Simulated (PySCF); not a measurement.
# F4H4O2Zr: NMR shieldings

What do calculations give for the NMR shieldings of F4H4O2Zr (`[OH2]->[Zr](<-[OH2])([F])([F])([F])[F]`)?

Computed with PySCF 2.14.0 and routines of our own; the level stands in each step. Atoms count from 0.

## 1. The starting structure

11 atoms, charge 0, multiplicity 1; geometry from: GFN1-xTB.

## 2. Geometry optimisation at PBE0-D3(BJ)/def2-SVP

Job settings and geometry (Å):

```
{"job": {"xc": "PBE0", "basis": "def2-SVP", "d3": "d3bj", "grid": 1, "maxiter": 30, "shake": 0.03, "kind": "geom"}, "charge": 0, "multiplicity": 1}
Zr    -0.128010    -0.231560     0.017940
O      0.139630     0.001550     2.116230
H     -0.819150     0.248890     2.312800
H      0.737890     0.857160     2.012350
O     -0.040200     0.068680    -2.158450
H      0.002060    -0.847900    -2.324040
H      0.915670     0.388280    -2.066410
F      1.718620    -0.309490    -0.118160
F     -1.948000    -0.037990     0.698010
F     -0.021710     1.700800     0.084390
F     -0.458750    -1.923920    -0.543760
```

Launch:

```sh
$ OMP_NUM_THREADS=1 python heavy_run.py task.json out
```

This one command runs all jobs of the session in turn.

What it wrote:

```text
step   0  E = -598.63276898  max force = 0.084290
step   1  E = -598.66415227  max force = 0.019199
step   2  E = -598.67166466  max force = 0.011172
step   3  E = -598.67727069  max force = 0.011497
step   4  E = -598.68101787  max force = 0.010078
step   5  E = -598.68215538  max force = 0.010288
step   6  E = -598.68350001  max force = 0.009441
step   7  E = -598.68438520  max force = 0.006422
step   8  E = -598.68541338  max force = 0.004147
step   9  E = -598.68585414  max force = 0.002701
step  10  E = -598.68594046  max force = 0.003285
step  11  E = -598.68605525  max force = 0.003285
step  12  E = -598.68626114  max force = 0.002085
step  13  E = -598.68637485  max force = 0.003147
step  14  E = -598.68658745  max force = 0.004777
step  15  E = -598.68683060  max force = 0.005627
step  16  E = -598.68713646  max force = 0.004916
step  17  E = -598.68735828  max force = 0.003052
step  18  E = -598.68748804  max force = 0.003092
step  19  E = -598.68755780  max force = 0.002234
step  20  E = -598.68760251  max force = 0.001334
step  21  E = -598.68769538  max force = 0.001770
step  22  E = -598.68778381  max force = 0.003000
step  23  E = -598.68788956  max force = 0.003404
step  24  E = -598.68798651  max force = 0.002715
step  25  E = -598.68802745  max force = 0.001374
step  26  E = -598.68804627  max force = 0.000548
step  27  E = -598.68806309  max force = 0.000496
step  28  E = -598.68807991  max force = 0.000727
step  29  E = -598.68808411  max force = 0.000483
step  30  E = -598.68809180  max force = 0.000258
optimisation converged
```

Run time: 9.1 min. Hardware: 1 thread of Arm Neoverse N1, shared host; peak memory 0.57 GiB.

Step by step:

```tsv
step	energy from step 0 (eV)	largest force component (eV/Å)
0	0.0000	4.3344
1	-0.8540	0.9873
2	-1.0584	0.5745
3	-1.2110	0.5912
4	-1.3129	0.5182
5	-1.3439	0.5290
6	-1.3805	0.4855
7	-1.4045	0.3302
8	-1.4325	0.2132
9	-1.4445	0.1389
10	-1.4469	0.1689
11	-1.4500	0.1689
12	-1.4556	0.1072
13	-1.4587	0.1618
14	-1.4645	0.2456
15	-1.4711	0.2894
16	-1.4794	0.2528
17	-1.4855	0.1569
18	-1.4890	0.1590
19	-1.4909	0.1149
20	-1.4921	0.0686
21	-1.4946	0.0910
22	-1.4970	0.1543
23	-1.4999	0.1750
24	-1.5025	0.1396
25	-1.5037	0.0707
26	-1.5042	0.0282
27	-1.5046	0.0255
28	-1.5051	0.0374
29	-1.5052	0.0248
30	-1.5054	0.0133
```

Close pairs (by a distance rule), those that changed most:

```tsv
bond	before (Å)	after (Å)	change (Å)
Zr0–H6	2.412	2.900	+0.488
Zr0–H3	2.432	2.903	+0.471
Zr0–H5	2.425	2.894	+0.468
Zr0–H2	2.444	2.851	+0.407
Zr0–O1	2.128	2.296	+0.168
Zr0–F10	1.814	1.940	+0.127
Zr0–O4	2.199	2.290	+0.091
Zr0–F7	1.853	1.942	+0.089
```

The next job starts from the end point, and lists it.

```tsv
at the end point	value
point group (found at 0.08 Å tolerance)	C1
rotational constants (GHz, main isotopes)	1.938, 1.434, 1.393
dipole moment (D)	2.87
```

## 3. NMR shieldings: PBE0/pcSseg-1 Zr:us-x2c-TZVPall-2c, spin–orbit

Job settings and geometry (Å):

```
{"job": {"kind": "hnmr", "xc": "PBE0", "basis": {"default": "pcSseg-1", "Zr": "us-x2c-TZVPall-2c"}, "rel": "so"}, "charge": 0, "multiplicity": 1}
Zr    -0.208993    -0.203566    -0.036239
O     -0.137880    -0.202068     2.258988
H     -0.904855     0.183164     2.701690
H      0.674685     0.042062     2.717704
O      0.306869     0.296443    -2.210114
H      0.564994    -0.408111    -2.816967
H      0.758992     1.120060    -2.428530
F      1.607106    -0.662812     0.475617
F     -2.037023    -0.172898     0.622989
F     -0.014752     1.729636    -0.168263
F     -0.511092    -1.807411    -1.085975
```

With the program's defaults for keys left out, this is: PBE0/pcSseg-1 Zr:us-x2c-TZVPall-2c GIAO NMR shielding, X2C with spin-orbit coupling, screened-nuclear two-electron part, Gaussian nuclei, gas phase.

What it wrote:

```text
spin-free SCF
coarse grid: 49656 points
cycle   1  E = -4150.2427945551  dE =  3.971e-03  |g| = 1.493e+00  |ddm| = 2.779e+01
cycle   2  E = -4149.1009114121  dE =  1.142e+00  |g| = 3.121e+00  |ddm| = 2.031e+00
cycle   3  E = -4150.5848058420  dE = -1.484e+00  |g| = 3.663e-01  |ddm| = 1.440e+00
cycle   4  E = -4150.6054752023  dE = -2.067e-02  |g| = 1.259e-01  |ddm| = 2.731e-01
cycle   5  E = -4150.6075800828  dE = -2.105e-03  |g| = 3.928e-02  |ddm| = 6.629e-02
cycle   6  E = -4150.6078185509  dE = -2.385e-04  |g| = 7.766e-03  |ddm| = 2.370e-02
cycle   7  E = -4150.6078263904  dE = -7.839e-06  |g| = 2.052e-03  |ddm| = 4.808e-03
final grid: 104728 points
cycle   8  E = -4150.6070504782  dE =  1.678e-07  |g| = 3.632e-03  |ddm| = 2.933e-03
cycle   9  E = -4150.6070462285  dE =  4.250e-06  |g| = 6.379e-03  |ddm| = 4.381e-03
cycle  10  E = -4150.6070523904  dE = -6.162e-06  |g| = 1.285e-04  |ddm| = 2.846e-03
cycle  11  E = -4150.6070523917  dE = -1.295e-09  |g| = 8.211e-05  |ddm| = 1.090e-04
converged SCF energy = -4150.6070523917
two-component SCF
cycle   1  E = -4150.4474658693  dE = -4.150e+03  |FDS-SDF| = 1.742e+01
cycle   2  E = -4150.7973994830  dE = -3.499e-01  |FDS-SDF| = 1.497e-01
cycle   3  E = -4150.7975393791  dE = -1.399e-04  |FDS-SDF| = 3.840e-03
cycle   4  E = -4150.7975407007  dE = -1.322e-06  |FDS-SDF| = 1.831e-03
cycle   5  E = -4150.7975408569  dE = -1.562e-07  |FDS-SDF| = 5.931e-04
cycle   6  E = -4150.7975409031  dE = -4.614e-08  |FDS-SDF| = 3.435e-04
cycle   7  E = -4150.7975409244  dE = -2.137e-08  |FDS-SDF| = 4.356e-05
converged, E = -4150.7975409244

Field gradients (au) and densities at the nuclei (bohr^-3)
atom        Vxx        Vyy        Vzz        centre      nuclear mean
  0 Zr    -0.8672    -1.0349     1.9021      67655.597      67511.628
  1 O      0.2273     1.4774    -1.7047        281.957        281.956
  2 H     -0.1959    -0.2530     0.4489          0.342          0.342
  3 H     -0.1986    -0.2564     0.4550          0.344          0.344
  4 O      0.2500     1.4854    -1.7354        281.935        281.935
  5 H     -0.1965    -0.2559     0.4524          0.342          0.342
  6 H     -0.1975    -0.2566     0.4541          0.343          0.343
  7 F     -0.1613    -0.2340     0.3952        407.129        407.128
  8 F     -0.1652    -0.2389     0.4042        407.129        407.128
  9 F     -0.1634    -0.2305     0.3939        407.123        407.122
 10 F     -0.1686    -0.2333     0.4019        407.132        407.131
without picture change
  0 Zr                           1.9615                    117508.414

Core orbital energies (eV)
atom   shell        mean    spread
  0 Zr 1s       -17874.221   0.000
  0 Zr 2s        -2495.556   0.000
  0 Zr 3s         -417.400   0.000
  0 Zr 4s          -58.539   0.000
  0 Zr 2p1/2     -2282.290   0.000
  0 Zr 2p3/2     -2196.597   0.008
  0 Zr 3p1/2      -337.677   0.000
  0 Zr 3p3/2      -323.828   0.016
  0 Zr 4p1/2       -36.555   0.000
  0 Zr 4p3/2       -34.789   0.089
  0 Zr 3d3/2      -183.361   0.016
  0 Zr 3d5/2      -180.894   0.021

vertical triplet (scalar unrestricted SCF): 8.235 eV

Shielding tensors (ppm)
atom      isotropic    diamagn.    paramagn.     s11        s22        s33       span
  0 Zr     2285.51     3538.81    -1253.30    1969.10    2437.91    2449.53     480.44
  1 O       274.09      389.77     -115.67     251.45     265.84     304.99      53.54
  2 H        27.57       28.98       -1.41      20.02      23.64      39.06      19.05
  3 H        27.87       29.12       -1.24      20.48      23.56      39.58      19.10
  4 O       274.17      389.86     -115.69     250.64     265.39     306.49      55.85
  5 H        27.61       28.84       -1.23      20.02      23.41      39.40      19.38
  6 H        27.78       29.14       -1.36      20.24      23.69      39.40      19.16
  7 F        68.89      476.60     -407.71    -114.20     -59.08     379.95     494.15
  8 F        57.98      476.35     -418.37    -138.46     -73.85     386.24     524.70
  9 F        76.14      476.78     -400.64    -101.18     -51.15     380.74     481.92
 10 F        55.19      476.23     -421.04    -140.45     -81.29     387.30     527.75
```

Wall time 7.4 min (1 thread of Arm Neoverse N1, shared host); peak memory 1.4 GiB.

Key values:

```tsv
quantity	value
energy from spin-orbit coupling	-0.1905 Eh
```

## 4. NMR shieldings: PBE0/pcSseg-1 Zr:us-x2c-TZVPall-2c, spin-free

The job, as its differences from that of step 3:

```diff
@@ -1,2 +1,2 @@
-{"job": {"kind": "hnmr", "xc": "PBE0", "basis": {"default": "pcSseg-1", "Zr": "us-x2c-TZVPall-2c"}, "rel": "so"}, "charge": 0, "multiplicity": 1}
+{"job": {"kind": "hnmr", "xc": "PBE0", "basis": {"default": "pcSseg-1", "Zr": "us-x2c-TZVPall-2c"}, "rel": "sf"}, "charge": 0, "multiplicity": 1}
 Zr    -0.208993    -0.203566    -0.036239
```

Method: PBE0/pcSseg-1 Zr:us-x2c-TZVPall-2c GIAO NMR shielding, spin-free X2C, Gaussian nuclei, gas phase.

What it wrote:

```text
spin-free SCF
coarse grid: 49656 points
cycle   1  E = -4150.2427945551  dE =  3.971e-03  |g| = 1.493e+00  |ddm| = 2.779e+01
cycle   2  E = -4149.1009114121  dE =  1.142e+00  |g| = 3.121e+00  |ddm| = 2.031e+00
cycle   3  E = -4150.5848058420  dE = -1.484e+00  |g| = 3.663e-01  |ddm| = 1.440e+00
cycle   4  E = -4150.6054752023  dE = -2.067e-02  |g| = 1.259e-01  |ddm| = 2.731e-01
cycle   5  E = -4150.6075800828  dE = -2.105e-03  |g| = 3.928e-02  |ddm| = 6.629e-02
cycle   6  E = -4150.6078185509  dE = -2.385e-04  |g| = 7.766e-03  |ddm| = 2.370e-02
cycle   7  E = -4150.6078263904  dE = -7.839e-06  |g| = 2.052e-03  |ddm| = 4.808e-03
final grid: 104728 points
cycle   8  E = -4150.6070504782  dE =  1.678e-07  |g| = 3.632e-03  |ddm| = 2.933e-03
cycle   9  E = -4150.6070462285  dE =  4.250e-06  |g| = 6.379e-03  |ddm| = 4.381e-03
cycle  10  E = -4150.6070523904  dE = -6.162e-06  |g| = 1.285e-04  |ddm| = 2.846e-03
cycle  11  E = -4150.6070523917  dE = -1.295e-09  |g| = 8.211e-05  |ddm| = 1.090e-04
converged SCF energy = -4150.6070523917
check of the scalar solution
cycle   1  E = -4150.6070523918  dE = -4.151e+03  |FDS-SDF| = 1.438e+00
cycle   2  E = -4150.6072217114  dE = -1.693e-04  |FDS-SDF| = 8.732e-04
cycle   3  E = -4150.6072217112  dE =  2.146e-10  |FDS-SDF| = 8.048e-05
converged, E = -4150.6072217112

Field gradients (au) and densities at the nuclei (bohr^-3)
atom        Vxx        Vyy        Vzz        centre      nuclear mean
  0 Zr    -0.8666    -1.0342     1.9007      67639.783      67495.814
  1 O      0.2273     1.4774    -1.7047        281.957        281.956
  2 H     -0.1959    -0.2530     0.4489          0.342          0.342
  3 H     -0.1986    -0.2564     0.4550          0.344          0.344
  4 O      0.2499     1.4854    -1.7353        281.935        281.935
  5 H     -0.1965    -0.2559     0.4524          0.342          0.342
  6 H     -0.1975    -0.2566     0.4541          0.343          0.343
  7 F     -0.1610    -0.2338     0.3948        407.129        407.128
  8 F     -0.1650    -0.2387     0.4037        407.129        407.128
  9 F     -0.1632    -0.2303     0.3935        407.123        407.122
 10 F     -0.1684    -0.2331     0.4015        407.132        407.131
without picture change
  0 Zr                           1.9617                    117510.245

Core orbital energies (eV)
atom   shell        mean    spread
  0 Zr 1s       -17874.666   0.000
  0 Zr 2s        -2495.641   0.000
  0 Zr 3s         -417.418   0.000
  0 Zr 4s          -58.543   0.000
  0 Zr 2p        -2224.534   0.012
  0 Zr 3p         -328.344   0.025
  0 Zr 4p          -35.364   0.118
  0 Zr 3d         -181.886   0.024

Shielding tensors (ppm)
atom      isotropic    diamagn.    paramagn.     s11        s22        s33       span
  0 Zr     1902.59     3756.17    -1853.58    1590.19    2053.09    2064.50     474.32
  1 O       274.29      389.64     -115.35     249.31     269.38     304.17      54.86
  2 H        27.54       28.98       -1.44      19.95      23.57      39.10      19.15
  3 H        27.84       29.12       -1.28      20.42      23.50      39.61      19.19
  4 O       274.45      389.74     -115.29     248.32     269.28     305.76      57.44
  5 H        27.58       28.84       -1.26      19.96      23.35      39.44      19.48
  6 H        27.75       29.14       -1.39      20.18      23.63      39.44      19.26
  7 F        68.69      476.67     -407.97    -113.50     -58.71     378.29     491.78
  8 F        57.87      476.44     -418.56    -137.48     -73.49     384.59     522.07
  9 F        75.94      476.85     -400.91    -100.53     -50.78     379.12     479.64
 10 F        55.08      476.31     -421.23    -139.47     -80.92     385.64     525.11
```

It took 1.8 min on 1 thread of Arm Neoverse N1, shared host; peak memory 1.4 GiB.

## 5. Shieldings side by side

```tsv
run	Zr0	O4	F9	O1	F7	F8	F10	time
step 3, PBE0/pcSseg-1 Zr:us-x2c-TZVPall-2c, spin–orbit	2285.5	274.2	76.1	274.1	68.9	58.0	55.2	7.4 min
step 4, PBE0/pcSseg-1 Zr:us-x2c-TZVPall-2c, spin-free	1902.6	274.5	75.9	274.3	68.7	57.9	55.1	1.8 min
```

## 6. Summary of results

```
                                                                                quantity                                                                    value
                                                                             point group                                                                       C1
                                                    rotational constants (main isotopes)                                                     1.94, 1.43, 1.39 GHz
energy from spin-orbit coupling (step 3, PBE0/pcSseg-1 Zr:us-x2c-TZVPall-2c, spin–orbit)                                                               -0.1905 Eh
                     shieldings (step 3, PBE0/pcSseg-1 Zr:us-x2c-TZVPall-2c, spin–orbit)  Zr0 2285.5, O1 274.1, O4 274.2, F7 68.9, F8 58.0, F9 76.1, F10 55.2 ppm
                      shieldings (step 4, PBE0/pcSseg-1 Zr:us-x2c-TZVPall-2c, spin-free)  Zr0 1902.6, O1 274.3, O4 274.5, F7 68.7, F8 57.9, F9 75.9, F10 55.1 ppm
```

In words: The start was shaken at random, so part of the energy gained undoes that. Over 30 steps the energy fell by 1.505 eV; of the close pairs, Zr0–H6 changed most, 2.412 to 2.900 Å. A contracted two-component basis is stiff near heavy nuclei, so the absolute shieldings of the heavy atoms from it are rough. Zr0 moves most between the runs, by 383 ppm; the labels say what changes from run to run.
